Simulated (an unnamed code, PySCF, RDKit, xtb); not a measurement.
# C2H5GaO: from the formula to a structure, part 2 of 2

Only the formula C2H5GaO is given. Aim: find the structure of lowest free energy at 400 K, then its properties.

xtb, the unnamed code and PySCF; isolated molecules. The steps go on from the part before.

### 11 c393a at CCSD(T)/def2-SVP

input.yaml

```yaml
crystal:
  periodic: [false, false, false]
  atoms:
    - {symbol: C, position_ang: [-1.934901, 0.945207, 0.741084]}
    - {symbol: C, position_ang: [-1.317216, 1.892017, -0.284290]}
    - {symbol: Ga, position_ang: [0.202592, 2.908902, 0.370776]}
    - {symbol: O, position_ang: [1.489855, 3.768888, 0.928848]}
    - {symbol: H, position_ang: [-1.214996, 0.191127, 1.093307]}
    - {symbol: H, position_ang: [-2.788044, 0.403291, 0.303288]}
    - {symbol: H, position_ang: [-2.308300, 1.481681, 1.626371]}
    - {symbol: H, position_ang: [-2.051100, 2.631729, -0.643679]}
    - {symbol: H, position_ang: [-0.962775, 1.347000, -1.174374]}
basis:
  gaussian: {orbitals: def2-SVP}
magnetization: {spin_polarized: false}
correlation: {method: ccsd_t, frozen_orbitals: {Ga: 9, H: 0, O: 1, C: 1}}
```

Command:

```console
$ dft run input.yaml --threads 2 --pin off --max-ram 4350MiB --events-out events.jsonl --progress --plain --runs-dir runs
```

Output, shortened:

```text
Warning: RAYON_NUM_THREADS=2 ignored (pool sized by the plan → 2); use --threads N
Functional definition: HF
  name "HF"
[...]
1003 factors; integrals over basis functions are off by at most 9.2e-4 eV
[...]
mean field -56500.14589667 eV, -2076.3420645283 hartree, gradient 1.1e-6 eV, S^2 0.000000; 0 other end points of the search recorded, 0 dependent functions left out
12 core orbitals not correlated: weight in the atoms' cores, before any rotation towards them, 1.000 or more for the frozen orbitals, at most 0.000 for the correlated occupied ones
reference -56500.14589667 eV, -2076.3420645283 hartree; 16, 16 occupied and 71, 71 virtual orbitals, 1003 factors
second order -19.32441315 eV of doubles, -0.00000000 eV of singles
cycle   1  -18.55864066 eV  change    7.7e-1 eV  update   2.0e-1
[...]
cycle  12  -19.56916749 eV  change    8.1e-6 eV  update   9.5e-6
perturbative correction -0.76143551 eV, -0.0279822389 hartree
Total energy: -56520.47649968 eV, -2077.0892004082 hartree
```

Run time: 8.4 s. Hardware: 2 threads of Arm Neoverse V2, shared host.

### 12 Free energies and the winner

Energies in kcal/mol from c474a; G adds the thermal terms to the CCSD(T)/def2-SVP + MP2/def2-TZVPP - MP2/def2-SVP energy.

```tsv
label	SMILES	spin	PBE0-D3(BJ)/def2-SVP	HF/def2-SVP	MP2/def2-SVP	CCSD(T)/def2-SVP + MP2/def2-TZVPP - MP2/def2-SVP	G	share at equilibrium	T1
c474a	CC[O][Ga]	singlet	0.0	0.0	0.0	0.0	0.0	100.0 %	0.016
c393a	[CH3][CH2][Ga][O] ‡	singlet	33.5	50.0	21.2	24.9	25.5	< 0.1 %	0.024
c048a	C[C@H](O)[Ga]	singlet	38.0	42.4	40.7	37.2	36.7	< 0.1 %	0.012
```

‡ marks the bonded skeleton alone, with all bonds drawn single: no Lewis structure was assigned that passes a check against the bond lengths.

Lowest found: c474a, `CC[O][Ga]`, a singlet of point group Cs. Bond lengths: C1–C2 1.517 Å, C2–O4 1.386 Å, Ga3–O4 1.788 Å, C1–H5 1.101 Å, C1–H6 1.101 Å, C1–H7 1.101 Å, C2–H8 1.108 Å, C2–H9 1.108 Å. Some angles: C1–C2–O4 112.4°, C2–O4–Ga3 166.9°, C1–C2–H8 109.4°, C1–C2–H9 109.4°, O4–C2–H8 109.7°, O4–C2–H9 109.7°, C2–C1–H5 111.1°, C2–C1–H6 110.6°, C2–C1–H7 110.6°, H8–C2–H9 106.1°.

```xyz
9

C    -0.2863    0.1209    0.4259
C     1.0439    0.8343    0.2712
Ga    0.5938    3.6865    1.5394
O     1.0166    2.1206    0.7860
H    -0.2406   -0.8980    0.0102
H    -0.5645    0.0467    1.4888
H    -1.0837    0.6708   -0.0980
H     1.8370    0.2475    0.7749
H     1.3214    0.8672   -0.8008
```

### 13 Density, orbitals and dipole (PBE0/def2-TZVPD)

input.yaml

```yaml
basis:
  gaussian: {orbitals: def2-TZVPD}
crystal:
  periodic: [false, false, false]
  atoms:
    - {symbol: C, position_ang: [-0.286322, 0.120886, 0.425867]}
    - {symbol: C, position_ang: [1.043949, 0.834316, 0.271154]}
    - {symbol: Ga, position_ang: [0.593801, 3.686461, 1.539442]}
    - {symbol: O, position_ang: [1.016590, 2.120571, 0.786044]}
    - {symbol: H, position_ang: [-0.240623, -0.898001, 0.010177]}
    - {symbol: H, position_ang: [-0.564505, 0.046717, 1.488797]}
    - {symbol: H, position_ang: [-1.083703, 0.670839, -0.098006]}
    - {symbol: H, position_ang: [1.836984, 0.247453, 0.774931]}
    - {symbol: H, position_ang: [1.321424, 0.867213, -0.800776]}
hamiltonian: {xc: {name: PBE0}}
output: {forces: true, orbitals: {seedname: orbitals}}
```

Command:

```console
$ dft run input.yaml --threads 2 --pin off --max-ram 4350MiB --events-out events.jsonl --progress --plain --runs-dir runs
```

Output, shortened:

```text
Warning: RAYON_NUM_THREADS=2 ignored (pool sized by the plan → 2); use --threads N
[... 2 set-up lines as earlier in the session ...]
[...]
1211 factors; their error is unknown
[...]
mean field -56571.22978247 eV, -2078.9543491488 hartree, gradient 5.2e-5 eV, S^2 0.000000; 0 other end points of the search recorded, 0 dependent functions left out
[...]
reference -56571.22982005 eV, -2078.9543505300 hartree; 28, 28 occupied and 185, 185 virtual orbitals, 1211 factors
Total energy: -56571.22982005 eV, -2078.9543505300 hartree
Atom 0 at    -0.286322     0.120886     0.425867 Å, force    -0.228154    -0.067146     0.047872 eV/Å
Atom 1 at     1.043949     0.834316     0.271154 Å, force     0.203817    -0.380154    -0.215732 eV/Å
Atom 2 at     0.593801     3.686461     1.539442 Å, force     0.000849    -0.011954    -0.004970 eV/Å
Atom 3 at     1.016590     2.120571     0.786044 Å, force     0.015222     0.159584     0.057730 eV/Å
Atom 4 at    -0.240623    -0.898001     0.010177 Å, force     0.012823     0.243783     0.091626 eV/Å
Atom 5 at    -0.564505     0.046717     1.488797 Å, force     0.072914     0.010785    -0.256249 eV/Å
Atom 6 at    -1.083703     0.670839    -0.098006 Å, force     0.195381    -0.136949     0.118851 eV/Å
Atom 7 at     1.836984     0.247453     0.774931 Å, force    -0.192995     0.159249    -0.092912 eV/Å
Atom 8 at     1.321424     0.867213    -0.800776 Å, force    -0.079857     0.022802     0.253784 eV/Å
Dipole moment:    -0.071803    -0.027054     0.012696 e Å
```

Wall time 6.3 s (2 threads of Arm Neoverse V2, shared host); peak memory 0.55 GiB.

### 14 Frequencies after a tight-binding relaxation (GFN2-xTB)

start.xyz

```xyz
9
c474a
C     -0.286322     0.120886     0.425867
C      1.043949     0.834316     0.271154
Ga     0.593801     3.686461     1.539442
O      1.016590     2.120571     0.786044
H     -0.240623    -0.898001     0.010177
H     -0.564505     0.046717     1.488797
H     -1.083703     0.670839    -0.098006
H      1.836984     0.247453     0.774931
H      1.321424     0.867213    -0.800776
```

Command:

```console
$ xtb start.xyz --gfn 2 --ohess tight
```

Output, shortened:

```text
* xtb version 6.7.1
[...]
          :  # basis functions                  27          :
[...]
          :  # electrons                        22          :
[...]
          :  Hamiltonian                  GFN2-xTB          :
[...]
          :  net charge                          0          :
          :  unpaired electrons                  0          :
[...]
   *** convergence criteria satisfied after 10 iterations ***
[...]
   *** GEOMETRY OPTIMIZATION CONVERGED AFTER 8 ITERATIONS ***
[...]
   *** convergence criteria satisfied after 3 iterations ***
[...]
         ::                     SUMMARY                     ::
         :::::::::::::::::::::::::::::::::::::::::::::::::::::
         :: total energy             -12.167068728832 Eh    ::
         :: gradient norm              0.000135504040 Eh/a0 ::
         :: HOMO-LUMO gap              6.598515466384 eV    ::
         ::.................................................::
         :: SCC energy               -12.276895416340 Eh    ::
         :: -> isotropic ES            0.032189199893 Eh    ::
         :: -> anisotropic ES          0.004692235985 Eh    ::
         :: -> anisotropic XC          0.002266729173 Eh    ::
         :: -> dispersion             -0.004437296526 Eh    ::
         :: repulsion energy           0.109826687508 Eh    ::
         :: add. restraining           0.000000000000 Eh    ::
         :: total charge              -0.000000000000 e     ::
         :::::::::::::::::::::::::::::::::::::::::::::::::::::
[...]
        11        2.0000           -0.3898175             -10.6075 (HOMO)
        12                         -0.1473265              -4.0090 (LUMO)
[...]
molecular dipole:
                 x           y           z       tot (Debye)
 q only:       -0.148       0.468       0.233
   full:       -0.127       0.476       0.229       1.381
molecular quadrupole (traceless):
[...]
          | TOTAL ENERGY              -12.167068728832 Eh   |
          | TOTAL ENTHALPY            -12.092649969456 Eh   |
          | TOTAL FREE ENERGY         -12.128457143135 Eh   |
          | GRADIENT NORM               0.000135500774 Eh/α |
[...]
```

### 15 Electronic excitations (TD-CAM-B3LYP/def2-SVPD)

An in-house driver calls PySCF's response routines at TD-CAM-B3LYP/def2-SVPD; it has no typed input.

Output:

```text
coarse grid: 35320 points
cycle   1  E = -2078.8869446321  dE = -2.374e-01  |g| = 8.477e-01  |ddm| = 4.009e+00
cycle   2  E = -2078.4770271146  dE =  4.099e-01  |g| = 1.662e+00  |ddm| = 2.662e+00
cycle   3  E = -2079.0198419769  dE = -5.428e-01  |g| = 1.438e-01  |ddm| = 1.414e+00
cycle   4  E = -2079.0230423395  dE = -3.200e-03  |g| = 6.627e-02  |ddm| = 2.468e-01
cycle   5  E = -2079.0236589659  dE = -6.166e-04  |g| = 8.670e-03  |ddm| = 1.483e-01
cycle   6  E = -2079.0236728179  dE = -1.385e-05  |g| = 3.383e-03  |ddm| = 2.326e-02
cycle   7  E = -2079.0236755945  dE = -2.777e-06  |g| = 5.769e-04  |ddm| = 7.786e-03
final grid: 73776 points
cycle   8  E = -2079.0236096688  dE = -1.027e-07  |g| = 5.325e-04  |ddm| = 3.515e-03
cycle   9  E = -2079.0236096074  dE =  6.138e-08  |g| = 8.429e-04  |ddm| = 1.112e-03
cycle  10  E = -2079.0236097322  dE = -1.249e-07  |g| = 5.137e-05  |ddm| = 6.493e-04
cycle  11  E = -2079.0236097331  dE = -8.777e-10  |g| = 2.838e-05  |ddm| = 1.231e-04
converged SCF energy = -2079.0236097331

Static polarisability (au): isotropic 64.235, principal 55.575 58.410 78.719

Singlet excitations
state   eV       nm        f      main configurations
  1   5.5826    222.1   0.06484   H->L+1 0.54, H-2->L+1 0.24, H-1->L 0.19
  2   5.6526    219.3   0.09367   H->L 0.56, H-1->L+1 0.28, H-2->L 0.14
  3   5.6818    218.2   0.01748   H-1->L 0.77, H->L+1 0.16
  4   6.0302    205.6   0.18265   H->L 0.42, H-1->L+1 0.32, H-2->L 0.23
  5   6.1847    200.5   0.19592   H-2->L+1 0.69, H->L+1 0.28
  6   6.6961    185.2   0.10277   H-2->L 0.53, H-1->L+1 0.32
  7   7.2079    172.0   0.09910   H->L+2 0.84
  8   7.2890    170.1   0.00628   H-1->L+2 0.68, H-1->L+3 0.24

Triplet excitations (Tamm-Dancoff, eV): 3.9897 4.0203 5.3172
```

The roots found:

```tsv
excited state	energy (eV)	strength
1	5.583	0.0648
2	5.653	0.0937
3	5.682	0.0175
4	6.030	0.1827
5	6.185	0.1959
6	6.696	0.1028
7	7.208	0.0991
8	7.289	0.0063
```

### 16 NMR shieldings (GIAO PBE0/pcSseg-1)

An in-house driver calls PySCF's response routines at GIAO PBE0/pcSseg-1; it has no typed input.

Output:

```text
coarse grid: 35320 points
cycle   1  E = -2078.5001927736  dE = -2.828e-01  |g| = 1.161e+00  |ddm| = 2.515e+00
cycle   2  E = -2077.0096323219  dE =  1.491e+00  |g| = 2.766e+00  |ddm| = 2.090e+00
cycle   3  E = -2078.6239341636  dE = -1.614e+00  |g| = 5.238e-01  |ddm| = 1.848e+00
cycle   4  E = -2078.6712098967  dE = -4.728e-02  |g| = 1.426e-01  |ddm| = 4.085e-01
cycle   5  E = -2078.6735271148  dE = -2.317e-03  |g| = 3.001e-02  |ddm| = 1.343e-01
cycle   6  E = -2078.6736951607  dE = -1.680e-04  |g| = 1.174e-02  |ddm| = 3.228e-02
cycle   7  E = -2078.6737228530  dE = -2.769e-05  |g| = 1.990e-03  |ddm| = 7.254e-03
cycle   8  E = -2078.6737237284  dE = -8.754e-07  |g| = 2.356e-04  |ddm| = 1.843e-03
final grid: 73776 points
cycle   9  E = -2078.6736711342  dE = -4.818e-09  |g| = 3.317e-04  |ddm| = 7.003e-04
cycle  10  E = -2078.6736710827  dE =  5.150e-08  |g| = 6.017e-04  |ddm| = 6.661e-04
cycle  11  E = -2078.6736711597  dE = -7.702e-08  |g| = 7.788e-05  |ddm| = 4.142e-04
cycle  12  E = -2078.6736711609  dE = -1.196e-09  |g| = 8.520e-06  |ddm| = 4.868e-05
cycle  13  E = -2078.6736711609  dE = -6.366e-12  |g| = 1.513e-06  |ddm| = 8.046e-06
converged SCF energy = -2078.6736711609

GIAO shielding tensors (ppm)
atom      isotropic    diamagn.    paramagn.     s11        s22        s33       span
  0 C      158.028     249.305     -91.277    133.883    157.608    182.591     48.708
  1 C      118.065     242.224    -124.159     87.063     98.777    168.355     81.292
  2 Ga    1984.935    2638.691    -653.756   1668.431   1668.741   2617.632    949.202
  3 O      151.531     398.708    -247.176     31.588     58.883    364.123    332.535
  4 H       30.236      30.671      -0.436     26.657     27.073     36.978     10.321
  5 H       29.854      30.011      -0.157     27.080     28.603     33.878      6.798
  6 H       29.854      30.454      -0.600     27.080     28.604     33.878      6.798
  7 H       27.098      28.128      -1.030     21.829     26.825     32.641     10.812
  8 H       27.097      28.594      -1.496     21.828     26.825     32.640     10.811
```

Isotropic shieldings, averaged over atoms that the bond graph makes equivalent (absolute, not shifts):

```tsv
atoms	shielding (ppm)
C1	158.0
C2	118.1
Ga3	1984.9
O4	151.5
H5, H6, H7	29.98
H8, H9	27.10
```

### 17 The cation at the same geometry (PBE0/def2-TZVPD)

input.yaml: that of step 13 with these lines changed.

```diff
@@ -1,3 +1 @@
-basis:
-  gaussian: {orbitals: def2-TZVPD}
 crystal:
@@ -14,3 +12,10 @@
     - {symbol: H, position_ang: [1.321424, 0.867213, -0.800776]}
-hamiltonian: {xc: {name: PBE0}}
-output: {forces: true, orbitals: {seedname: orbitals}}
+basis:
+  gaussian:
+    orbitals: def2-TZVPD
+total_charge: 1
+magnetization:
+  spin_polarized: true
+  initial_magnetization: 1
+hamiltonian:
+  xc: pbe0
```

Command:

```console
$ dft run input.yaml --threads 2 --pin off --max-ram 4350MiB --events-out events.jsonl --progress --plain --runs-dir runs
```

Output:

```text
Warning: RAYON_NUM_THREADS=2 ignored (pool sized by the plan → 2); use --threads N
[... 2 set-up lines as earlier in the session ...]
  parameter a = 0.25
  parameter kappa = 0.804
  parameter beta = 0.06672455060314922
  exchange = (1 - a)*pbe_x(kappa = kappa, mu = beta*pi^2/3) + a*exact_x
  correlation = pbe_c(beta = beta)
1211 factors; their error is unknown
mean field evaluation 1: about -56536.0748 eV, gradient 7.6e1 eV
mean field evaluation 2: about -56310.1936 eV, gradient 1.9e2 eV
mean field evaluation 4: about -56557.6244 eV, gradient 3.3e1 eV
mean field evaluation 8: about -56561.7439 eV, gradient 6.2e-1 eV
mean field evaluation 16: about -56561.9120 eV, gradient 3.6e-2 eV
mean field evaluation 32: about -56561.9120 eV, gradient 5.9e-5 eV
mean field -56561.91198437 eV, -2078.6119263848 hartree, gradient 7.7e-6 eV, S^2 0.766483; 4 other end points of the search recorded, 0 dependent functions left out
reference -56561.91201668 eV, -2078.6119275720 hartree; 28, 27 occupied and 185, 186 virtual orbitals, 1211 factors
Total energy: -56561.91201668 eV, -2078.6119275720 hartree
```

Wall time 25 s (2 threads of Arm Neoverse V2, shared host); peak memory 0.98 GiB.

Difference from the parent: 9.32 eV.

### 18 The anion at the same geometry (PBE0/def2-TZVPD)

input.yaml: that of step 17 with these lines changed.

```diff
@@ -15,3 +15,3 @@
     orbitals: def2-TZVPD
-total_charge: 1
+total_charge: -1
 magnetization:
@@ -20,2 +20,4 @@
 hamiltonian:
-  xc: pbe0
+  xc: {name: PBE0}
+scf:
+  lower_state_search: off
```

Command:

```console
$ dft run input.yaml --threads 2 --pin off --max-ram 4350MiB --events-out events.jsonl --progress --plain --runs-dir runs
```

Output, shortened:

```text
Warning: RAYON_NUM_THREADS=2 ignored (pool sized by the plan → 2); use --threads N
[... 2 set-up lines as earlier in the session ...]
[...]
1211 factors; their error is unknown
[...]
mean field -56570.65537777 eV, -2078.9332401658 hartree, gradient 2.3e-6 eV, S^2 0.754515; 0 other end points of the search recorded, 0 dependent functions left out
reference -56570.65541830 eV, -2078.9332416549 hartree; 29, 28 occupied and 184, 185 virtual orbitals, 1211 factors
Total energy: -56570.65541830 eV, -2078.9332416549 hartree
Checks for a lower state left out: stability, starts, cluster_reference, orbital_swaps, neighbouring_geometries, increment
```

Wall time 14 s (2 threads of Arm Neoverse V2, shared host); peak memory 0.97 GiB.

Parent less the species with the added electron: -0.57 eV. The extra electron isn't bound at this geometry, so the number measures the basis, not the molecule.

### 19 The triplet at the same geometry (PBE0/def2-TZVPD)

input.yaml: that of step 18 with these lines changed.

```diff
@@ -15,9 +15,6 @@
     orbitals: def2-TZVPD
-total_charge: -1
 magnetization:
   spin_polarized: true
-  initial_magnetization: 1
+  initial_magnetization: 2
 hamiltonian:
   xc: {name: PBE0}
-scf:
-  lower_state_search: off
```

Command:

```console
$ dft run input.yaml --threads 2 --pin off --max-ram 4350MiB --events-out events.jsonl --progress --plain --runs-dir runs
```

Output, shortened:

```text
Warning: RAYON_NUM_THREADS=2 ignored (pool sized by the plan → 2); use --threads N
[... 7 set-up lines as earlier in the session ...]
1211 factors; their error is unknown
mean field evaluation 1: about -56554.0741 eV, gradient 5.3e1 eV
mean field evaluation 2: about -56429.7756 eV, gradient 1.5e2 eV
mean field evaluation 4: about -56566.5352 eV, gradient 1.3e1 eV
mean field evaluation 8: about -56567.1768 eV, gradient 8.7e-2 eV
mean field evaluation 16: about -56567.3391 eV, gradient 8.2e-4 eV
mean field evaluation 32: about -56567.3391 eV, gradient 6.9e-5 eV
mean field evaluation 64: about -56567.2850 eV, gradient 3.0e0 eV
mean field -56567.33912169 eV, -2078.8113700026 hartree, gradient 1.3e-6 eV, S^2 2.004522; 7 other end points of the search recorded, 0 dependent functions left out
reference -56567.33915842 eV, -2078.8113713525 hartree; 29, 27 occupied and 184, 186 virtual orbitals, 1211 factors
Total energy: -56567.33915842 eV, -2078.8113713525 hartree
```

Run time: 50 s. Hardware: 2 threads of Arm Neoverse V2, shared host; peak memory 1 GiB.

It lies 3.89 eV above the singlet.

### 20 Outcome

What follows sums up all 2 parts.

| quantity | value |
| --- | --- |
| lowest structure found | CC[O][Ga], singlet, Cs |
| next finalist | [CH3][CH2][Ga][O] ‡, singlet, 25.5 kcal/mol higher in G |
| share at equilibrium, among the finalists | 100.0 % |
| funnel | 101 starts, 69 minima at GFN2-xTB, 8 screening runs, 3 relaxed, 3 ranked |
| harmonic wavenumbers, lowest and highest (PBE0-D3(BJ)/def2-SVP) | 40 and 3153 cm⁻¹ |
| rotational constants, same geometry | 0.6732, 0.06405, 0.0598 cm⁻¹ |
| dipole moment (PBE0/def2-TZVPD) | 0.37 D |
| HOMO energy (PBE0/def2-TZVPD) | -7.25 eV |
| LUMO energy (PBE0/def2-TZVPD) | -0.92 eV |
| HOMO–LUMO gap (PBE0/def2-TZVPD) | 6.33 eV |
| lowest excitation (TD-CAM-B3LYP/def2-SVPD) | 5.58 eV (f = 0.065) |
| strongest of the states computed, same level | 6.18 eV (f = 0.196) |
| lowest triplet excitation, same level, Tamm-Dancoff | 3.99 eV |
| vertical ionisation energy | 9.32 eV |
| vertical electron affinity | -0.57 eV (unbound: the value depends on the basis) |
| vertical triplet less singlet | +3.89 eV |

The search ends on `CC[O][Ga]`. Among the finalists first place is clear (25.5 kcal/mol); structures outside the list aren't covered. PBE0-D3(BJ)/def2-SVP, HF/def2-SVP and MP2/def2-SVP already put its bonding pattern lowest among the structures in one piece. A large T1 diagnostic among the finalists warns that one reference determinant may not suffice. It concerns: the finalist [CH3][CH2][Ga][O] ‡ (singlet). Lowest found is not proven lowest: the search is finite, and each finalist counts with one conformer. Patterns outside the rules of the enumeration were met only by chance.

‡ marks the bonded skeleton alone, with all bonds drawn single: no Lewis structure was assigned that passes a check against the bond lengths.
